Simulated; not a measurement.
# InF7: a closer look at a trial structure

The task, for InF7: compute bands, density of states and charges.

Computed with an electronic-structure code (DFT PBE, scalar-relativistic, plane waves, PAW, unless a step's input says otherwise).

1 further run of the same task is left out (it didn't finish).

### Step 1. The system as given

The structure is cubic, space group Fm-3m (No. 225). The conventional cell has a = 6.881 Å, b = 6.881 Å, c = 6.881 Å, α = 90.00°, β = 90.00°, γ = 90.00°. In (site symmetry m-3m) is surrounded by 12 F at 2.43 Å. Around F (site symmetry mmm) lie 2 In at 2.43 Å and 10 F at 2.43 Å. Around F (site symmetry m-3m) lie 12 F at 2.43 Å.

As a file:

```cif
data_structure
_symmetry_space_group_name_H-M 'Fm-3m'
_symmetry_Int_Tables_number 225
_cell_length_a 6.8809
_cell_length_b 6.8809
_cell_length_c 6.8809
_cell_angle_alpha 90.000
_cell_angle_beta 90.000
_cell_angle_gamma 90.000
_cell_volume 325.79
loop_
_atom_site_label
_atom_site_type_symbol
_atom_site_symmetry_multiplicity
_atom_site_Wyckoff_symbol
_atom_site_fract_x
_atom_site_fract_y
_atom_site_fract_z
_atom_site_occupancy
In1 In 4 a 0.00000 0.00000 0.00000 1
F1 F 24 d 0.25000 0.25000 0.00000 1
F2 F 4 b 0.50000 0.00000 0.00000 1
```

It is the end of an earlier relaxation with the same method, from a database cell with other species swapped in; it is a trial structure. At a tolerance of 0.05 Å it has space group Fm-3m (No. 225); it has 10.18 Å³/atom, an uncorrected energy of -0.48 eV/atom over the elements.

### Step 2. Electronic structure at the relaxed geometry

The input, input.yaml:

```yaml
crystal:
  lattice:
    - [0.0, 3.440438165, 3.440438165]
    - [3.440438165, 0.0, 3.440438165]
    - [3.440438165, 3.440438165, 0.0]
  atoms:
    - { symbol: In, position: [0.0, 0.0, 0.0] }
    - { symbol: F, position: [0.0, 0.0, 0.5] }
    - { symbol: F, position: [0.5, 0.0, 0.5] }
    - { symbol: F, position: [0.0, 0.5, 0.5] }
    - { symbol: F, position: [0.5, 0.5, 0.0] }
    - { symbol: F, position: [0.0, 0.5, 0.0] }
    - { symbol: F, position: [0.5, 0.0, 0.0] }
    - { symbol: F, position: [0.5, 0.5, 0.5] }
basis:
  ecutwfc: 420
kpoints:
  mp_grid: { grid: [10, 10, 10] }
  band_path:
    path:
      - [[0.0, 0.0, 0.0], [0.5, 0.0, 0.5], [0.625, 0.25, 0.625]]
      - [[0.375, 0.375, 0.75], [0.0, 0.0, 0.0], [0.5, 0.5, 0.5], [0.5, 0.25, 0.75], [0.5, 0.0, 0.5]]
    npoints: 14
hamiltonian:
  xc: pbe
scf:
  occupations: { method: gaussian, width: 0.1 }
  n_extra_bands: 20
output:
  forces: true
  stress: true
  eigenvalues: true
  populations: true
  dos: { projected: true, de: 0.02, nscf_kmesh: { grid: [15, 15, 15] } }
  bader: true
  write_density: true
  write_potential: true
  elf: true
  volumetric_format: npy
```

Command:

```console
dft run input.yaml --threads 1 --pin off --max-ram 2048MiB --backend cpu --events-out ev --progress --plain --runs-dir out
```

Log:

```text
Warning: RAYON_NUM_THREADS=1 ignored (pool sized by the plan → 1); use --threads N
scf.n_extra_bands = 20 over 31 filled bands (N_el = 62.0): the run solves 51 bands
Engine: dft, x86_64-unknown-linux-gnu
Pseudopotentials: kind: paw
Pseudopotential: In, paw, valence charge 13, recommended cutoff 420 eV (normal), In.paw
Pseudopotential: F, paw, valence charge 7, recommended cutoff 420 eV (normal), F.paw
Functional definition: PBE
  parameter kappa = 0.804
  parameter beta = 0.06672455060314922
  exchange = pbe_x(kappa = kappa, mu = beta*pi^2/3)
  correlation = pbe_c(beta = beta)
Crystal: 8 atoms, lattice volume = 81.446 Å³
Basis set: ecut = 420 eV, 1639 PW (Γ), exchange–correlation on 72×72×72 points (8 copies of the dense FFT grid, shifted against one another)
Bands: 51, of which v1, the nominal top of the filled ones, is band 31 counted from 1 (30 counted from 0)
Symmetry: 48 space group operations
Space group: Fm-3m (ITA 225), of the structure as read, at distance tolerance 4.3e-5 Å
k-points: 47 of 1000
Non-local potential: In, projectors of the file, l = 0: 2, l = 1: 2, l = 2: 2, l = 3: 2
Non-local potential: F, projectors of the file, l = 0: 2, l = 1: 2, l = 2: 1
PAW form: soft (Blöchl's): semilocal exchange-correlation on the pseudo side does not see the compensation charge
PAW one-centre angular grid: In, 590 points (default); XC on 64 Gauss nodes
PAW one-centre angular grid: F, 110 points (default); XC on 64 Gauss nodes
Initial density: superposition of atomic densities (neutral atoms: chi_scale 0, normalization atom), corrected by the library's trained network
Initial wavefunctions: pseudopotential atomic-orbital guess
Functional: x = pbe(κ = 0.804, μ = 0.2195149727645171), c = pbe(β = 0.06672455060314922)
SCF iter   1: F=—  HF=-11240.903404 eV  |F-HF|=—  |Δ(HF+E_count)|=         —  Δρ=4.50e-2  dr2=1.90e0  ethr=1.77e-3  ⟨swp⟩=5.3  Hψ=9573  notcnv=0  defer=490
preconditioner: auto → Kerker (q_TF=auto, 2.607 Å⁻¹)  [metal: Δε(μ)=0.004 eV  Ē_g=24.126 eV  σ=0.100 eV  W_gap=0.02  n_scr=26 (ndim 8)  ℏωp=32.4 eV  f_vac=0.002  D(μ)=12.40/eV (n_scr^D=180)]
SCF iter   2: F=—  HF=-11240.866513 eV  |F-HF|=—  |Δ(HF+E_count)|=   3.69e-2  Δρ=2.41e-2  dr2=5.18e-1  ethr=1.77e-3  ⟨swp⟩=1.0  Hψ=2773  notcnv=0  defer=501
SCF iter   3: F=—  HF=-11240.848643 eV  |F-HF|=—  |Δ(HF+E_count)|=   1.79e-2  Δρ=1.47e-2  dr2=2.12e-1  ethr=8.36e-4  ⟨swp⟩=1.0  Hψ=1739  notcnv=0  defer=555
SCF iter   4: F=—  HF=-11240.840295 eV  |F-HF|=—  |Δ(HF+E_count)|=   8.35e-3  Δρ=2.21e-3  dr2=4.34e-3  ethr=3.41e-4  ⟨swp⟩=1.0  Hψ=1739  notcnv=0  defer=555
SCF iter   5: F=—  HF=-11240.840236 eV  |F-HF|=—  |Δ(HF+E_count)|=   5.85e-5  Δρ=1.02e-3  dr2=7.34e-4  ethr=7.00e-6  ⟨swp⟩=1.0  Hψ=1739  notcnv=0  defer=555
SCF iter   6: F=—  HF=-11240.840213 eV  |F-HF|=—  |Δ(HF+E_count)|=   2.31e-5  Δρ=3.01e-4  dr2=7.83e-5  ethr=1.18e-6  ⟨swp⟩=1.0  Hψ=1739  notcnv=0  defer=555
SCF iter   7: F=—  HF=-11240.840213 eV  |F-HF|=—  |Δ(HF+E_count)|=   4.90e-7  Δρ=2.84e-5  dr2=7.09e-7  ethr=1.26e-7  ⟨swp⟩=1.0  Hψ=1739  notcnv=0  defer=555
SCF iter   8: F=—  HF=-11240.840213 eV  |F-HF|=—  |Δ(HF+E_count)|=   1.06e-8  Δρ=2.72e-5  dr2=6.34e-7  ethr=1.61e-10  ⟨swp⟩=17.8  Hψ=20191  notcnv=0
SCF iter   9: F=-11240.840213 eV  HF=-11240.840213 eV  |F-HF|=3.55e-8  |Δ(HF+E_count)|=   1.88e-8  Δρ=6.80e-6  dr2=4.03e-8  ethr=1.61e-10  ⟨swp⟩=6.0  Hψ=11145  notcnv=0
SCF 1 converged in 9 iterations: F = -11240.840213 eV  dr2 = 4.03e-8
NSCF: frozen V_eff on 86 k-points
NSCF: frozen V_eff on 120 k-points
SCF converged after 9 iterations
Free energy (F): -11240.840213 eV
Harris-Foulkes:  -11240.840213 eV  (|F-HF|=3.55e-8)
Internal energy: -11240.767109 eV  (E = F + TS)
E sigma→0 (E₀):  -11240.803661 eV
Entropy (-TS):   -0.073104 eV (-9.138 meV/atom)
Fermi energy:    3.450693 eV
--- Per-component energies (eV) ---
  E_band       = -267.106952
  E_kinetic    = 1662.520715
  E_local      = -4214.757702  (includes V_loc(G=0)·N_el)
  E_nonlocal   = 888.993954
  E_hartree    = 1481.044709
  E_xc         = -759.131357
  E_vxc        = -796.444384  (∫ρ·V_xc dr)
  E_paw        = -5559.637493  (= ΣΔE_a)
  E_vpaw       = -769.522103  (= ΣTr[D̂ρ^β])
  E_aug_tail   = 0.013763  (compensation charges beyond the density's cutoff)
  E_ewald      = -4739.813699
  E_smearing   = -0.073104  (= −TS)
  E_closure    = -0.000000  (closes the sum)
  Σ components = -11240.840213   (vs F -11240.840213, Δ=0.00e0)
--- Forces (eV/Å), atoms counted from 1 ---
  atom   1  In    -0.00000000     0.00000000     0.00000000
  atom   2  F      0.00000000     0.00000000    -0.00000000
  atom   3  F      0.00000000    -0.00000000    -0.00000000
  atom   4  F      0.00000000     0.00000000     0.00000000
  atom   5  F      0.00000000    -0.00000000    -0.00000000
  atom   6  F      0.00000000    -0.00000000     0.00000000
  atom   7  F      0.00000000    -0.00000000    -0.00000000
  atom   8  F      0.00000000     0.00000000    -0.00000000
  max |Σ_I F_I| component: 1.71e-28 eV/Å
--- Stress (GPa, compression-positive) ---
       -0.021327       0.000000       0.000000
       -0.000000      -0.021327      -0.000000
        0.000000       0.000000      -0.021327
  P = ⅓ Tr σ = -0.0213 GPa (-0.213 kbar)
--- Band table (eV; the first three rows and the last of 47) ---
  k-point 0: bands = ["-18.4006", "-16.9212", "-16.9212", "-16.9212", "-16.4645", "-16.3699", "-16.3699", "-9.0100", "-9.0100", "-8.9591", "-8.9591", "-8.9591", "-1.0642", "-1.0642", "-1.0642", "-0.7908", "-0.2490", "-0.2490", "-0.2490", "2.1195", "2.1195", "2.1195", "2.8332", "2.8332", "2.8332", "3.3701", "3.3701", "3.3701", "3.5485", "3.5485", "3.8203", "3.8203", "3.8203", "4.4525", "16.0654", "16.0654", "16.0654", "18.5612", "19.8546", "19.8546", "21.7478", "22.1081", "22.1081", "22.1081", "24.3870", "25.6449", "25.6449", "25.6449", "26.1685", "26.1685", "26.1685"]
  k-point 1: bands = ["-18.3669", "-16.9543", "-16.9077", "-16.9077", "-16.4725", "-16.3833", "-16.3833", "-9.0179", "-9.0179", "-8.9728", "-8.9681", "-8.9681", "-1.0740", "-0.9984", "-0.9984", "-0.7218", "-0.2237", "-0.1954", "-0.1954", "2.0910", "2.0910", "2.1390", "2.7274", "2.8302", "2.8302", "3.3235", "3.3235", "3.3484", "3.5183", "3.5183", "3.6206", "3.8089", "3.8089", "4.7822", "15.7068", "15.9164", "15.9164", "18.7564", "20.0354", "20.0354", "21.8051", "22.2542", "22.2789", "22.2789", "24.4128", "25.5155", "25.5567", "25.5567", "26.2515", "26.2515", "26.3711"]
  k-point 2: bands = ["-18.2686", "-17.0556", "-16.8687", "-16.8687", "-16.4893", "-16.4223", "-16.4223", "-9.0492", "-9.0492", "-9.0084", "-8.9808", "-8.9808", "-1.1313", "-0.8140", "-0.8140", "-0.5217", "-0.1032", "-0.0521", "-0.0521", "2.0029", "2.0029", "2.1921", "2.4613", "2.8223", "2.8223", "3.1546", "3.1546", "3.2472", "3.2859", "3.4757", "3.4757", "3.7788", "3.7788", "5.4705", "14.8500", "15.5762", "15.5762", "19.2287", "20.4629", "20.4629", "21.9460", "22.5079", "22.7695", "22.7695", "24.5520", "25.3190", "25.3632", "25.3632", "26.3786", "26.3786", "26.8006"]
  k-point 46: bands = ["-17.4457", "-17.3135", "-17.2850", "-16.9821", "-16.5811", "-16.4375", "-16.4283", "-9.1838", "-9.1180", "-9.1086", "-9.0843", "-9.0403", "-1.6815", "0.5336", "0.5860", "0.6885", "0.7682", "1.0667", "1.1037", "1.2531", "1.3250", "1.3777", "1.4409", "1.5447", "2.4080", "2.6416", "2.7623", "2.9656", "3.0645", "3.1090", "3.3385", "3.4146", "3.4510", "8.1427", "13.0048", "13.5621", "14.1494", "20.8330", "21.9943", "22.0578", "22.1326", "23.7991", "24.0739", "24.2510", "25.0123", "25.4791", "25.7880", "25.8724", "26.2544", "28.0584", "28.0674"]
--- Löwdin populations: 8 sites ---
  site symbol       q [e]
     0     In     11.6037
     1      F      7.2095
     2      F      7.2095
     3      F      7.2095
     4      F      7.2095
     5      F      7.2095
     6      F      7.2095
     7      F      7.0521
  spilling = 0.001407 (of n_electrons = 62.000000)
--- Bader charges: 8 sites ---
  site symbol  charge [e]  shift [e]
     0     In      2.2000     0.0025
     1      F     -0.3524     0.0004
     2      F     -0.3524     0.0004
     3      F     -0.3524     0.0004
     4      F     -0.3524     0.0004
     5      F     -0.3524     0.0004
     6      F     -0.3524     0.0004
     7      F     -0.0856     0.0000
  estimated error of the sums over rays = 7.8e-5 e
```

Run time: 44 s. Hardware: 1 thread of Intel Xeon 6975P-C (Granite Rapids), shared host; peak memory 0.6 GiB.

By site:

| atom | Löwdin electrons | Bader charge (e) | Bader volume (Å³) |
| --- | --- | --- | --- |
| In1 | 11.60 | +2.20 | 11.6 |
| F2 | 7.21 | -0.35 | 10.0 |
| F3 | 7.21 | -0.35 | 10.0 |
| F4 | 7.21 | -0.35 | 10.0 |
| F5 | 7.21 | -0.35 | 10.0 |
| F6 | 7.21 | -0.35 | 10.0 |
| F7 | 7.21 | -0.35 | 10.0 |
| F8 | 7.05 | -0.09 | 9.9 |

From bands.tsv, the levels nearest the Fermi level at the path's corners, in eV from the Fermi level:

```
point  band 28  band 29  band 30  band 31  band 32  band 33  band 34
    Γ    -0.08     0.10     0.10     0.37     0.37     0.37     1.00
    X    -0.27    -0.27    -0.10    -0.08    -0.08     0.08     4.70
    U    -0.31    -0.28    -0.23    -0.23    -0.21     0.15     4.62
    K    -0.31    -0.28    -0.23    -0.23    -0.21     0.15     4.62
    Γ    -0.08     0.10     0.10     0.37     0.37     0.37     1.00
    L    -0.47    -0.37    -0.03    -0.03     0.25     0.25     3.94
    W    -0.53    -0.53    -0.37    -0.05    -0.05    -0.04     4.69
    X    -0.27    -0.27    -0.10    -0.08    -0.08     0.08     4.70
```

Counts of states by energy window (eV from the Fermi level), total and by projection:

```
from  to  total  In 5s   F 2p
  -5  -4   1.76   0.24   1.40
  -4  -3   7.27   0.01   6.93
  -3  -2   5.80   0.01   5.60
  -2  -1   9.36   0.03   9.16
  -1   0  13.15   0.02  13.08
   0   1   3.85   0.00   3.84
   1   2   0.08   0.06   0.01
   2   3   0.26   0.16   0.06
```

A further 25 or so states lie below the table's range.

The maps below are laid out on this run's own conventional cell (a, b, c = 6.881, 6.881, 6.881 Å).

Density in a lattice plane of the grid's cell (edges 6.88 and 6.88 Å, at 0.000 of the third edge), which holds In and F.

Ten even steps from '0' (0.05 e/Å³) to '9' (13.37 e/Å³):
```
641000000003530000000014
110000000000000000000001
000000100000000000100000
000013530000000003531000
000016961000000016961000
000003531000000013530000
000000100000000000100000
000000000001110000000000
530000000014641000000003
961000000027972000000016
530000000014641000000003
000000000001110000000000
000000100000000000100000
000003531000000013530000
000016961000000016961000
000013530000000003531000
000000100000000000100000
110000000000000000000001
641000000003530000000014
972000000016961000000027
```
Columns run along the first of these edges and rows up along the second, over one cell in 24 and 20 even steps from the bottom left corner. Atoms in the plane (fractional): In at (0.00, 0.00), In at (0.50, 0.50), F at (0.25, 0.75), F at (0.75, 0.25), F at (0.25, 0.25), F at (0.75, 0.75), F at (0.00, 0.50), F at (0.50, 0.00).

ELF in the same plane.

Ten even steps from ' ' (0.00) to '@' (0.81):
```
    ::::          ++@@@@@@@@@@++          ::::  
::::::....----::  ..++%%@@%%++..  ::----....::::
....  ::**%%@@%%++..  ::--::  ..++%%@@%%**::  ..
    ..++@@@@%%@@@@++          ++@@@@%%@@@@++..  
    ..##@@%%++%%@@##..      ..##@@%%++%%@@##..  
      ++@@@@%%@@@@++..      ..++@@@@%%@@@@++    
--::  ..++%%@@%%**::  ......  ::**%%@@%%++..  ::
@@%%++..  ::----....::::::::::....----::  ..++%%
@@@@@@++          ::::      ::::          ++@@@@
++%%@@##..      ..::..      ..::..      ..##@@%%
@@@@@@++          ::::      ::::          ++@@@@
@@%%++..  ::----....::::::::::....----::  ..++%%
--::  ..++%%@@%%**::  ......  ::**%%@@%%++..  ::
      ++@@@@%%@@@@++..      ..++@@@@%%@@@@++    
    ..##@@%%++%%@@##..      ..##@@%%++%%@@##..  
    ..++@@@@%%@@@@++          ++@@@@%%@@@@++..  
....  ::**%%@@%%++..  ::--::  ..++%%@@%%**::  ..
::::::....----::  ..++%%@@%%++..  ::----....::::
    ::::          ++@@@@@@@@@@++          ::::  
    ..::..      ..##@@%%++%%@@##..      ..::..  
```
Columns run along the first of these edges and rows up along the second, over one cell in 24 and 20 even steps from the bottom left corner. Atoms in the plane (fractional): In at (0.00, 0.00), In at (0.50, 0.50), F at (0.25, 0.75), F at (0.75, 0.25), F at (0.25, 0.25), F at (0.75, 0.75), F at (0.00, 0.50), F at (0.50, 0.00).

Both are smooth fields of the valence electrons: close to the nuclei they are not physical.

Maxima of ELF outside the ion cores: 0.82 in the shell around F, 0.5 Å from F.

### Step 3. Results

```
                 quantity                         value
                      gap                  none (metal)
states at the Fermi level         13.96 per eV per cell
            Bader charges  In +2.20, F -0.35 to -0.09 e
```

In words: Bands cross the Fermi level: a metal at this level of theory. Of the projected weight within 0.25 eV of the Fermi level, the largest part is F 2p (100 %). Charge transfer between the atoms is strong (Bader charges up to 2.2 e). The final runs have no spin polarisation, so no magnetic state was tried and one may lie lower.
